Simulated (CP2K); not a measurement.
**CH5NSSi (SMILES CS[Si]N) at PM6**

Aim: the vertical ionisation energy of CH5NSSi at PM6, from 2 runs. 

The calculation is run with CP2K 2026.2.

2 further runs of the same task are left out: 2 set aside as unsound or not needed.

## Step 1: The system as given

CH5NSSi has 9 atoms, charge 0, and is taken as a singlet. SMILES: `CS[Si]N`. The coordinates come from a GFN2-xTB relaxation. This is one conformer, not always the lowest.

Bond lengths: C1–S2 1.817 Å, S2–Si3 2.191 Å, Si3–N4 1.704 Å, C1–H5 1.087 Å, C1–H6 1.088 Å, C1–H7 1.087 Å, N4–H8 1.010 Å, N4–H9 1.005 Å. Some angles: C1–S2–Si3 98.3°, S2–Si3–N4 97.9°, S2–C1–H5 108.2°, S2–C1–H6 110.0°, S2–C1–H7 108.6°, Si3–N4–H8 124.2°, Si3–N4–H9 123.4°, H5–C1–H6 110.2°, H5–C1–H7 109.6°, H6–C1–H7 110.2°.

## Step 2: Energy and gradient at PM6

Input file molecule.xyz:

```xyz
9

C     -0.531060     0.452540    -1.844600
S      0.685320     0.458140    -0.494610
Si    -0.506760    -0.601560     1.008270
N      0.629250    -0.563460     2.277500
H     -0.695620     1.479930    -2.157980
H     -1.463810     0.009420    -1.502650
H     -0.125010    -0.120530    -2.673890
H      1.543700    -0.140190     2.208520
H      0.463990    -0.974300     3.179430
```

Input file run.inp:

```
&GLOBAL
    PROJECT_NAME run
    RUN_TYPE ENERGY_FORCE
    PRINT_LEVEL MEDIUM
&END GLOBAL

&FORCE_EVAL
    METHOD QS
    &DFT
        CHARGE 0
        MULTIPLICITY 1
        &QS
            METHOD PM6
            EPS_DEFAULT 1.0E-10
            &SE
                &COULOMB
                    CUTOFF [angstrom] 50
                    RC_RANGE [angstrom] 0
                &END COULOMB
                &EXCHANGE
                    CUTOFF [angstrom] 50
                    RC_RANGE [angstrom] 0
                &END EXCHANGE
            &END SE
        &END QS
        &POISSON
            PERIODIC NONE
            POISSON_SOLVER ANALYTIC
        &END POISSON
        &SCF
            SCF_GUESS ATOMIC
            EPS_SCF 1.0E-07
            MAX_SCF 150
            ADDED_MOS 4
            &DIAGONALIZATION
                ALGORITHM STANDARD
            &END DIAGONALIZATION
            &MIXING
                METHOD DIRECT_P_MIXING
                ALPHA 0.4
            &END MIXING
        &END SCF
        &PRINT
            &MOMENTS
                PERIODIC F
                REFERENCE COM
                MAX_MOMENT 1
            &END MOMENTS
            &MO ON
                ENERGIES T
                OCCUPATION_NUMBERS T
                NDIGITS 6
                &EACH
                    QS_SCF 0
                &END EACH
                ADD_LAST NUMERIC
            &END MO
            &HIRSHFELD OFF
            &END HIRSHFELD
        &END PRINT
    &END DFT
    &SUBSYS
        &CELL
            ABC [angstrom] 11 10.5 13.9
            PERIODIC NONE
        &END CELL
        &TOPOLOGY
            COORD_FILE_NAME molecule.xyz
            COORD_FILE_FORMAT XYZ
            &CENTER_COORDINATES
            &END CENTER_COORDINATES
        &END TOPOLOGY
    &END SUBSYS
    &PRINT
        &FORCES ON
        &END FORCES
    &END PRINT
&END FORCE_EVAL
```

Started as:

```sh
$ OMP_NUM_THREADS=1 cp2k.psmp -i run.inp > run.out 2>&1
```

Standard output:

```text
CP2K| version string:                                       CP2K version 2026.2
[...]
 GLOBAL| Method name                                                        CP2K
[...]
 GLOBAL| Run type                                                   ENERGY_FORCE
[...]
                             - Atoms:                                          9
[...]
                             - Spherical basis functions:                     31
[...]
 Number of electrons:                                                         24
[...]
     1 P_Mix/Diag. 0.40E+00    0.0     0.92816852       -17.0473404868 -1.70E+01
[...]
    26 DIIS/Diag.  0.88E-07    0.0     0.00000006       -22.6644812611 -6.39E-14
  *** SCF run converged in    26 steps ***
  Core-core repulsion energy [eV]:                           1228.05055935920905
  Core Hamiltonian energy [eV]:                              -971.73286562339922
  Two-electron integral energy [eV]:                        -1746.09918648354687
  Electronic energy [eV]:                                   -1844.78245886517288
  Total energy [eV]:                                         -616.73189950596350
  Atomic reference energy [eV]:                               617.74612915698719
  Heat of formation [kcal/mol]:                                23.38869323304416
[...]
 SE_DIPOLE| Moment [Debye]          0.91783978       0.87729712      -1.34354522
 SE_DIPOLE| Derivative [a.u.]       0.00000000       0.00000000       0.00000000
 ENERGY| Total FORCE_EVAL ( QS ) energy [hartree]            -22.664481261116329
 FORCES| Atomic forces [hartree/bohr]
 FORCES|   Atom     x               y               z               |f|
 FORCES|      1  4.74037113E-03 -2.73633382E-05  4.96909689E-03   6.86758990E-03
 FORCES|      2  3.15166210E-03  2.61452617E-03 -4.32629397E-03   5.95697412E-03
 FORCES|      3 -1.63895960E-02  6.49901816E-05 -1.95050469E-02   2.54768509E-02
 FORCES|      4  1.02296188E-02 -1.60255433E-03  1.54482364E-02   1.85973463E-02
 FORCES|      5 -2.44784281E-03  4.15095955E-03 -2.83692221E-03   5.59200565E-03
 FORCES|      6 -8.11641636E-03 -1.60169347E-03 -3.71983808E-03   9.07076799E-03
 FORCES|      7  4.76023435E-05 -2.35784143E-03 -4.91634654E-03   5.45271909E-03
 FORCES|      8  3.66067528E-03 -1.35852460E-03  8.57173410E-03   9.41916971E-03
 FORCES|      9  5.12392551E-03  1.17501256E-04  6.31538027E-03   8.13341547E-03
 FORCES| Sum    -1.35308431E-16  2.63677968E-16  2.91433544E-16
 FORCES| Total atomic force                                       4.15653646E-16
[...]
```

It took 0.28 s on 1 thread of Arm Neoverse V1, shared host.

## Step 3: The doublet cation at the same level

molecule.xyz is that of step 2.

Input file run.inp:

```
&GLOBAL
   PROJECT_NAME run
   RUN_TYPE ENERGY_FORCE
   PRINT_LEVEL MEDIUM
&END

&FORCE_EVAL
   METHOD QS
   &DFT
      CHARGE 1
      MULTIPLICITY 2
      LSD T
      ! Quickstep
      &QS
         METHOD PM6
         EPS_DEFAULT 1.0E-10
         &SE
            &COULOMB
               CUTOFF [angstrom] 50
               RC_RANGE [angstrom] 0
            &END
            &EXCHANGE
               CUTOFF [angstrom] 50
               RC_RANGE [angstrom] 0
            &END
         &END
      &END
      &POISSON
         PERIODIC NONE
         POISSON_SOLVER ANALYTIC
      &END
      &SCF
         SCF_GUESS ATOMIC
         EPS_SCF 1.0E-07
         MAX_SCF 100
         ADDED_MOS 8
         &DIAGONALIZATION
            ALGORITHM STANDARD
         &END
         &MIXING
            METHOD DIRECT_P_MIXING
            ALPHA 0.4
         &END
      &END
      ! extra output
      &PRINT
         &MOMENTS
            PERIODIC F
            REFERENCE COM
            MAX_MOMENT 1
         &END
         &MO ON
            ENERGIES T
            OCCUPATION_NUMBERS T
            NDIGITS 6
            &EACH
               QS_SCF 0
            &END
            ADD_LAST NUMERIC
         &END
         &HIRSHFELD OFF
         &END
      &END
   &END
   &SUBSYS
      ! vacuum box
      &CELL
         ABC 11 10.5 13.9
         PERIODIC NONE
      &END
      &TOPOLOGY
         COORD_FILE_NAME molecule.xyz
         COORD_FILE_FORMAT XYZ
         &CENTER_COORDINATES
         &END
      &END
   &END
   ! extra output
   &PRINT
      &FORCES ON
      &END
   &END
&END
```

Started as:

```sh
$ OMP_NUM_THREADS=1 cp2k.psmp run.inp > run.out
```

Standard output:

```text
CP2K| version string:                                       CP2K version 2026.2
[...]
 GLOBAL| Method name                                                        CP2K
[...]
 GLOBAL| Run type                                                   ENERGY_FORCE
[...]
                             - Atoms:                                          9
[...]
                             - Spherical basis functions:                     31
[...]
 Number of electrons:                                                         12
[...]
     1 P_Mix/Diag. 0.40E+00    0.0     0.49206995       -16.7592691990 -1.68E+01
[...]
    62 DIIS/Diag.  0.76E-07    0.0     0.00000010       -22.3915401383 -1.14E-13
  *** SCF run converged in    62 steps ***
  Core-core repulsion energy [eV]:                           1228.05055935920905
  Core Hamiltonian energy [eV]:                              -946.64112841792053
  Two-electron integral energy [eV]:                        -1781.42844956555155
  Electronic energy [eV]:                                   -1837.35535320069607
  Total energy [eV]:                                         -609.30479384148725
  Atomic reference energy [eV]:                               617.74612915698719
  Heat of formation [kcal/mol]:                               194.66183223120592
[...]
 SE_DIPOLE| Moment [Debye]          2.57374105       1.93874439      -2.23450727
 SE_DIPOLE| Derivative [a.u.]       0.00000000       0.00000000       0.00000000
 ENERGY| Total FORCE_EVAL ( QS ) energy [hartree]            -22.391540138252999
 FORCES| Atomic forces [hartree/bohr]
 FORCES|   Atom     x               y               z               |f|
 FORCES|      1  1.20261770E-02 -1.23495939E-03  1.59418610E-02   2.00074234E-02
 FORCES|      2 -2.27130894E-02 -1.37521119E-02  1.05862927E-02   2.85845169E-02
 FORCES|      3  2.60017710E-02  1.83137532E-02 -1.93326225E-02   3.72187579E-02
 FORCES|      4 -1.53825178E-02 -6.15981064E-03 -3.05632849E-03   1.68495183E-02
 FORCES|      5 -4.01777616E-03  6.90989686E-03 -5.73767762E-03   9.83921462E-03
 FORCES|      6 -9.05228020E-03 -4.61568248E-04 -7.24688696E-03   1.16049211E-02
 FORCES|      7 -1.58041851E-04 -3.30210704E-03 -9.03917877E-03   9.62474109E-03
 FORCES|      8  7.04073596E-03  7.01821918E-04  7.10911353E-03   1.00301551E-02
 FORCES|      9  6.25502154E-03 -1.01491473E-03  1.07754271E-02   1.25006070E-02
 FORCES| Sum    -2.35922393E-16 -2.77555756E-17 -1.31838984E-16
 FORCES| Total atomic force                                       2.71682287E-16
[...]
```

It took 0.42 s on 1 thread of Arm Neoverse V1, shared host.

## Step 4: Summary of results

Level: PM6.

```
                                                  quantity           value
                             singlet CH5NSSi: total energy    -22.66448 Eh
                            singlet CH5NSSi: dipole moment          1.85 D
                              singlet CH5NSSi: HOMO energy        -7.59 eV
                              singlet CH5NSSi: LUMO energy        -0.75 eV
                            singlet CH5NSSi: HOMO–LUMO gap         6.84 eV
singlet CH5NSSi: heat of formation at this unrelaxed shape   23.4 kcal/mol
                 singlet CH5NSSi: largest force on an atom      1.310 eV/Å
                              doublet cation: total energy    -22.39154 Eh
        doublet cation: HOMO energy (highest over α and β)       -12.86 eV
         doublet cation: LUMO energy (lowest over α and β)        -7.25 eV
 doublet cation: heat of formation at this unrelaxed shape  194.7 kcal/mol
                  doublet cation: largest force on an atom      1.914 eV/Å
        vertical ionisation energy (to the doublet cation)        7.427 eV
```

What this shows: Removing an electron at fixed nuclei costs 7.43 eV (717 kJ/mol). The largest force (singlet CH5NSSi) is 1.31 eV/Å: the shape isn't a stationary point for this species at this level.
